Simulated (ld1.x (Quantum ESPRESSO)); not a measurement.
# Iodine: generating and testing an RRKJ potential, part 2 of 2

Task: generate the file, and judge it by its errors in other configurations, its logarithmic derivatives, its ghosts and its cutoff.

ld1.x (Quantum ESPRESSO) 7.5; PBE, scalar-relativistic. The steps go on from the part before.

## 3. Configuration tests

The input, I.test.in:

```
 &input
   title='I', zed=53., rel=1, dft='PBE', iswitch=2,
   config='[Kr] 4d10 5s2 5p4'
 /
 &test
   file_pseudo='I.UPF', nconf=8,
   configts(1)='4d10 5s2 5p4',
   configts(2)='4d10 5s2 5p5',
   configts(3)='4d10 5s2 5p3',
   configts(4)='4d10 5s2 5p2',
   configts(5)='4d9 5s2 5p5',
   configts(6)='4d10 5s1 5p6',
   configts(7)='4d10 5s2 5p4.5',
   configts(8)='4d10 5s2 5p1'
 /
```

Started as:

```bash
$ ld1.x < I.test.in > I.test.out
```

I.test.out, the pseudopotential blocks:

```text
     ---------------------- Testing the pseudopotential ----------------------

     I
     scalar relativistic calculation

     atomic number is 53.00   valence charge is 17.00
     dft =PBE   lsd =0 sic =0 latt =0  beta=0.20 tr2=1.0E-14
     mesh =1247 r(mesh) =  99.95380 xmin = -7.00 dx = 0.01250

     n l     nl             e AE (Ry)        e PS (Ry)    De AE-PS (Ry)
     3 2     4D   1(10.00)       -4.39627       -4.39628        0.00000
     1 0     5S   1( 2.00)       -1.92933       -1.92934        0.00001
     2 1     5P   1( 4.00)       -1.12812       -1.12812        0.00000

     eps = 8.4E-15  iter = 20

     Etot =  -14231.982320 Ry,   -7115.991160 Ha, -193635.983973 eV
     Etotps =  -271.038322 Ry,    -135.519161 Ha,   -3687.664233 eV

     Ekin =     143.042275 Ry,      71.521137 Ha,    1946.189293 eV
     Encl =    -322.115551 Ry,    -161.057776 Ha,   -4382.605339 eV
     Ehrt =     172.315909 Ry,      86.157954 Ha,    2344.477372 eV
     Ecxc =     -79.973930 Ry,     -39.986965 Ha,   -1088.100755 eV
     (Ecc =     -50.214722 Ry,     -25.107361 Ha,    -683.206099 eV)
     Epseu=    -184.307024 Ry,     -92.153512 Ha,   -2507.624806 eV

     ---------------------- End of pseudopotential test ----------------------

     ---------------------- Testing the pseudopotential ----------------------

     I
     scalar relativistic calculation

     atomic number is 53.00   valence charge is 17.00
     dft =PBE   lsd =0 sic =0 latt =0  beta=0.20 tr2=1.0E-14
     mesh =1247 r(mesh) =  99.95380 xmin = -7.00 dx = 0.01250

     n l     nl             e AE (Ry)        e PS (Ry)    De AE-PS (Ry)
     3 2     4D   1(10.00)       -3.69545       -3.70065        0.00520  !
     1 0     5S   1( 2.00)       -1.27940       -1.27996        0.00056
     2 1     5P   1( 5.00)       -0.52079       -0.52105        0.00026

     eps = 6.9E-15  iter = 26

     Etot =  -14232.800439 Ry,   -7116.400219 Ha, -193647.115053 eV
     Etotps =  -271.856827 Ry,    -135.928414 Ha,   -3698.800567 eV
     dEtot_ae =      -0.818119 Ry
     dEtot_ps =      -0.818505 Ry,   Delta E=       0.000386 Ry

     Ekin =     143.347837 Ry,      71.673918 Ha,    1950.346679 eV
     Encl =    -334.008228 Ry,    -167.004114 Ha,   -4544.413449 eV
     Ehrt =     183.476233 Ry,      91.738116 Ha,    2496.321316 eV
     Ecxc =     -80.540519 Ry,     -40.270259 Ha,   -1095.809580 eV
     (Ecc =     -50.214722 Ry,     -25.107361 Ha,    -683.206099 eV)
     Epseu=    -184.132150 Ry,     -92.066075 Ha,   -2505.245534 eV

     ---------------------- End of pseudopotential test ----------------------

     ---------------------- Testing the pseudopotential ----------------------

     I
     scalar relativistic calculation

     atomic number is 53.00   valence charge is 17.00
     dft =PBE   lsd =0 sic =0 latt =0  beta=0.20 tr2=1.0E-14
     mesh =1247 r(mesh) =  99.95380 xmin = -7.00 dx = 0.01250

     n l     nl             e AE (Ry)        e PS (Ry)    De AE-PS (Ry)
     3 2     4D   1(10.00)       -5.18798       -5.18002       -0.00796  !
     1 0     5S   1( 2.00)       -2.64620       -2.64532       -0.00088
     2 1     5P   1( 3.00)       -1.79929       -1.79877       -0.00052

     eps = 3.1E-15  iter = 18

     Etot =  -14230.523651 Ry,   -7115.261826 Ha, -193616.137782 eV
     Etotps =  -269.579502 Ry,    -134.789751 Ha,   -3667.815971 eV
     dEtot_ae =       1.458668 Ry
     dEtot_ps =       1.458820 Ry,   Delta E=      -0.000152 Ry

     Ekin =     142.601528 Ry,      71.300764 Ha,    1940.192634 eV
     Encl =    -308.716821 Ry,    -154.358410 Ha,   -4200.306326 eV
     Ehrt =     160.500380 Ry,      80.250190 Ha,    2183.718916 eV
     Ecxc =     -79.336301 Ry,     -39.668150 Ha,   -1079.425364 eV
     (Ecc =     -50.214722 Ry,     -25.107361 Ha,    -683.206099 eV)
     Epseu=    -184.628288 Ry,     -92.314144 Ha,   -2511.995830 eV

     ---------------------- End of pseudopotential test ----------------------

     ---------------------- Testing the pseudopotential ----------------------

     I
     scalar relativistic calculation

     atomic number is 53.00   valence charge is 17.00
     dft =PBE   lsd =0 sic =0 latt =0  beta=0.20 tr2=1.0E-14
     mesh =1247 r(mesh) =  99.95380 xmin = -7.00 dx = 0.01250

     n l     nl             e AE (Ry)        e PS (Ry)    De AE-PS (Ry)
     3 2     4D   1(10.00)       -6.05451       -6.03613       -0.01837  !
     1 0     5S   1( 2.00)       -3.41498       -3.41306       -0.00192
     2 1     5P   1( 2.00)       -2.52054       -2.51939       -0.00116

     eps = 2.1E-15  iter = 16

     Etot =  -14228.368071 Ry,   -7114.184035 Ha, -193586.809613 eV
     Etotps =  -267.424168 Ry,    -133.712084 Ha,   -3638.491169 eV
     dEtot_ae =       3.614249 Ry
     dEtot_ps =       3.614154 Ry,   Delta E=       0.000095 Ry

     Ekin =     142.044726 Ry,      71.022363 Ha,    1932.616958 eV
     Encl =    -294.092052 Ry,    -147.046026 Ha,   -4001.326207 eV
     Ehrt =     148.387464 Ry,      74.193732 Ha,    2018.914304 eV
     Ecxc =     -78.653638 Ry,     -39.326819 Ha,   -1070.137267 eV
     (Ecc =     -50.214722 Ry,     -25.107361 Ha,    -683.206099 eV)
     Epseu=    -185.110669 Ry,     -92.555334 Ha,   -2518.558956 eV

     ---------------------- End of pseudopotential test ----------------------

     ---------------------- Testing the pseudopotential ----------------------

     I
     scalar relativistic calculation

     atomic number is 53.00   valence charge is 17.00
     dft =PBE   lsd =0 sic =0 latt =0  beta=0.20 tr2=1.0E-14
     mesh =1247 r(mesh) =  99.95380 xmin = -7.00 dx = 0.01250

     n l     nl             e AE (Ry)        e PS (Ry)    De AE-PS (Ry)
     3 2     4D   1( 9.00)       -4.89422       -4.97038        0.07616  !
     1 0     5S   1( 2.00)       -2.08844       -2.08731       -0.00113
     2 1     5P   1( 5.00)       -1.23376       -1.22704       -0.00671  !

     eps = 2.0E-15  iter = 16

     Etot =  -14228.519390 Ry,   -7114.259695 Ha, -193588.868420 eV
     Etotps =  -267.532958 Ry,    -133.766479 Ha,   -3639.971321 eV
     dEtot_ae =       3.462929 Ry
     dEtot_ps =       3.505364 Ry,   Delta E=      -0.042435 Ry

     Ekin =     134.265428 Ry,      67.132714 Ha,    1826.774216 eV
     Encl =    -319.116123 Ry,    -159.558061 Ha,   -4341.796034 eV
     Ehrt =     166.019519 Ry,      83.009760 Ha,    2258.810630 eV
     Ecxc =     -78.803356 Ry,     -39.401678 Ha,   -1072.174279 eV
     (Ecc =     -50.214722 Ry,     -25.107361 Ha,    -683.206099 eV)
     Epseu=    -169.898427 Ry,     -84.949213 Ha,   -2311.585854 eV

     ---------------------- End of pseudopotential test ----------------------

     ---------------------- Testing the pseudopotential ----------------------

     I
     scalar relativistic calculation

     atomic number is 53.00   valence charge is 17.00
     dft =PBE   lsd =0 sic =0 latt =0  beta=0.20 tr2=1.0E-14
     mesh =1247 r(mesh) =  99.95380 xmin = -7.00 dx = 0.01250

     n l     nl             e AE (Ry)        e PS (Ry)    De AE-PS (Ry)
     3 2     4D   1(10.00)       -3.79157       -3.80083        0.00926  !
     1 0     5S   1( 1.00)       -1.33222       -1.33306        0.00084
     2 1     5P   1( 6.00)       -0.55997       -0.56000        0.00003

     eps = 8.2E-16  iter = 21

     Etot =  -14232.034993 Ry,   -7116.017496 Ha, -193636.700626 eV
     Etotps =  -271.090779 Ry,    -135.545390 Ha,   -3688.377952 eV
     dEtot_ae =      -0.052673 Ry
     dEtot_ps =      -0.052457 Ry,   Delta E=      -0.000216 Ry

     Ekin =     144.034100 Ry,      72.017050 Ha,    1959.683762 eV
     Encl =    -332.473776 Ry,    -166.236888 Ha,   -4523.536171 eV
     Ehrt =     182.149614 Ry,      91.074807 Ha,    2478.271750 eV
     Ecxc =     -80.421272 Ry,     -40.210636 Ha,   -1094.187143 eV
     (Ecc =     -50.214722 Ry,     -25.107361 Ha,    -683.206099 eV)
     Epseu=    -184.379445 Ry,     -92.189723 Ha,   -2508.610150 eV

     ---------------------- End of pseudopotential test ----------------------

     ---------------------- Testing the pseudopotential ----------------------

     I
     scalar relativistic calculation

     atomic number is 53.00   valence charge is 17.00
     dft =PBE   lsd =0 sic =0 latt =0  beta=0.20 tr2=1.0E-14
     mesh =1247 r(mesh) =  99.95380 xmin = -7.00 dx = 0.01250

     n l     nl             e AE (Ry)        e PS (Ry)    De AE-PS (Ry)
     3 2     4D   1(10.00)       -4.03310       -4.03606        0.00296
     1 0     5S   1( 2.00)       -1.59469       -1.59502        0.00033
     2 1     5P   1( 4.50)       -0.81530       -0.81547        0.00017

     eps = 8.5E-15  iter = 25

     Etot =  -14232.467336 Ry,   -7116.233668 Ha, -193642.582957 eV
     Etotps =  -271.523523 Ry,    -135.761761 Ha,   -3694.265725 eV
     dEtot_ae =      -0.485016 Ry
     dEtot_ps =      -0.485201 Ry,   Delta E=       0.000184 Ry

     Ekin =     143.213322 Ry,      71.606661 Ha,    1948.516507 eV
     Encl =    -328.274589 Ry,    -164.137294 Ha,   -4466.403315 eV
     Ehrt =     178.008267 Ry,      89.004133 Ha,    2421.925848 eV
     Ecxc =     -80.268167 Ry,     -40.134083 Ha,   -1092.104047 eV
     (Ecc =     -50.214722 Ry,     -25.107361 Ha,    -683.206099 eV)
     Epseu=    -184.202355 Ry,     -92.101178 Ha,   -2506.200719 eV

     ---------------------- End of pseudopotential test ----------------------

     ---------------------- Testing the pseudopotential ----------------------

     I
     scalar relativistic calculation

     atomic number is 53.00   valence charge is 17.00
     dft =PBE   lsd =0 sic =0 latt =0  beta=0.20 tr2=1.0E-14
     mesh =1247 r(mesh) =  99.95380 xmin = -7.00 dx = 0.01250

     n l     nl             e AE (Ry)        e PS (Ry)    De AE-PS (Ry)
     3 2     4D   1(10.00)       -6.98571       -6.95500       -0.03071  !
     1 0     5S   1( 2.00)       -4.22587       -4.22313       -0.00273
     2 1     5P   1( 1.00)       -3.28265       -3.28110       -0.00155

     eps = 2.2E-16  iter = 14

     Etot =  -14225.470376 Ry,   -7112.735188 Ha, -193547.384469 eV
     Etotps =  -264.527067 Ry,    -132.263533 Ha,   -3599.074091 eV
     dEtot_ae =       6.511944 Ry
     dEtot_ps =       6.511255 Ry,   Delta E=       0.000688 Ry

     Ekin =     141.389325 Ry,      70.694662 Ha,    1923.699763 eV
     Encl =    -278.416208 Ry,    -139.208104 Ha,   -3788.045485 eV
     Ehrt =     136.214190 Ry,      68.107095 Ha,    1853.288473 eV
     Ecxc =     -77.945825 Ry,     -38.972912 Ha,   -1060.506974 eV
     (Ecc =     -50.214722 Ry,     -25.107361 Ha,    -683.206099 eV)
     Epseu=    -185.768549 Ry,     -92.884274 Ha,   -2527.509867 eV

     ---------------------- End of pseudopotential test ----------------------
```

The tests as a table, with energies relative to 4d10 5s2 5p4.

| valence configuration | charge | ΔE all-electron (eV) | error AE − PS (meV) |
| --- | --- | --- | --- |
| 4d10 5s2 5p5 | 0 | -11.131 | +5.3 |
| 4d10 5s2 5p3 | +2 | 19.846 | -2.1 |
| 4d10 5s2 5p2 | +3 | 49.174 | +1.3 |
| 4d9 5s2 5p5 | +1 | 47.116 | -577 |
| 4d10 5s1 5p6 | 0 | -0.717 | -2.9 |
| 4d10 5s2 5p4.5 | +0.5 | -6.599 | +2.5 |
| 4d10 5s2 5p1 | +4 | 88.600 | +9.4 |

## 4. Does it scatter like the atom?

Taken from the files of the generation run. The phase is arctan(r·u′/u) with u = r·R, unwrapped, with energies in Ry. A pole is an energy at which the radial function vanishes at the test radius. The pseudo phase is shifted by a multiple of π to meet the all-electron one at the reference energy. Levels narrower than the energy grid can be missing from the poles. The last column is the largest difference on the grid between −1 and +1 Ry.

```tsv
channel	radius (bohr)	reference (Ry)	poles AE	poles PS	window around the reference with phases within 0.05 rad (Ry)	largest difference near zero (rad)
s	1.89	-1.93	2.24	1.85	below 3.6	0.013
p	1.89	-1.13	4.39	3.89	the whole range	0.014
d	1.89	-4.40	-4.13	-4.13	below -1.0	0.226
```

Phases (rad) along the scan:

```
E (Ry)    d AE    d PS    p AE    p PS
 -6.00   1.280   1.286   1.305   1.296
 -5.48   1.222   1.231   1.285   1.277
 -4.96   1.031   1.047   1.261   1.253
 -4.44  -1.173  -1.172   1.230   1.223
 -3.92  -1.653  -1.647   1.191   1.184
 -3.40  -1.742  -1.732   1.138   1.131
 -2.88  -1.790  -1.776   1.063   1.057
 -2.36  -1.830  -1.810   0.949   0.945
 -1.84  -1.869  -1.841   0.761   0.758
 -1.32  -1.913  -1.874   0.428   0.427
 -0.80  -1.968  -1.911  -0.110  -0.111
 -0.28  -2.041  -1.957  -0.655  -0.662
  0.24  -2.148  -2.014  -0.998  -1.010
  0.76  -2.316  -2.090  -1.192  -1.206
  1.28  -2.604  -2.198  -1.309  -1.324
  1.80  -3.079  -2.358  -1.387  -1.403
  2.32  -3.631  -2.607  -1.443  -1.460
  2.84  -4.022  -2.979  -1.485  -1.504
  3.36  -4.249  -3.429  -1.519  -1.540
  3.88  -4.385  -3.811  -1.547  -1.570
  4.40  -4.474  -4.069  -1.571  -1.597
  4.92  -4.536  -4.234  -1.593  -1.623
```

## 5. Cutoff and ghost test in a Bessel basis

A separate test, outside the generator: the pseudo-atom's Hamiltonian at the reference potential is diagonalised in spherical Bessel functions j_l(qr) that vanish at 20 bohr, with q² up to the cutoff.

All-electron valence levels (Ry): 5p -1.1281, 4d -4.3963, 5s -1.9293. The lowest levels of each channel (Ry) by cutoff; the last column sums, over occupied levels, occupation times the distance from the level at 400 Ry. A positive value at high cutoff is not a bound level.

```
cutoff (Ry)     p #1     d #1     s #1     f #1  Σ f·Δε (mRy)
          8  -1.0934  -0.5341  -1.8475  -0.0547       38926.9
         18  -1.1270  -0.8523  -1.9121  -0.0547       35480.8
         35  -1.1281  -2.4171  -1.9276  -0.0547       19797.9
         55  -1.1281  -3.9780  -1.9287  -0.0547        4185.8
         90  -1.1282  -4.3704  -1.9292  -0.0547         260.8
        140  -1.1282  -4.3809  -1.9293  -0.0547         155.9
        230  -1.1282  -4.3953  -1.9293  -0.0547          11.4
        260  -1.1282  -4.3961  -1.9293  -0.0547           3.2
        400  -1.1282  -4.3964  -1.9293  -0.0547           0.0
```

The sum stays within 10 mRy from 260 Ry and within 1 mRy only somewhere over 300 Ry. The sum leaves out empty levels, which can need more. Ghost test: no level below the all-electron spectrum of its channel (p, d, s, f tested).

## 6. What came out

What follows sums up all 2 parts.

```
                                                quantity                      value
               cutoffs for 10 and 1 mRy, occupied levels     260 Ry and over 300 Ry
                                            bound ghosts                 none found
                            largest test error (AE − PS)  -577 meV, for 4d9 5s2 5p5
largest phase difference near zero energy, channels read                  0.226 rad
```

The worst unpolarised test, 4d9 5s2 5p5, is off by 577 meV on 47.1 eV; by total energies transferability rates as poor. That test lies far up in energy; among those under 40 eV, nearer to bonding, the largest error is 5.3 meV. The potential is very hard: the looser tolerance needs 260 Ry. The tighter tolerance needs over 300 Ry, and converged work needs a cutoff nearer that. The slowest occupied level is 4d: taken alone it needs 260 Ry to come within 1 mRy, against 50 Ry for 5s. The Bessel-basis test finds no level below the valence levels. Of the channels read, d scatters worst near zero energy, by up to 0.23 rad. These are tests on the free atom; a crystal test is still owed.

The calculation behind this needed 1.5 s on one thread (processor not recorded).
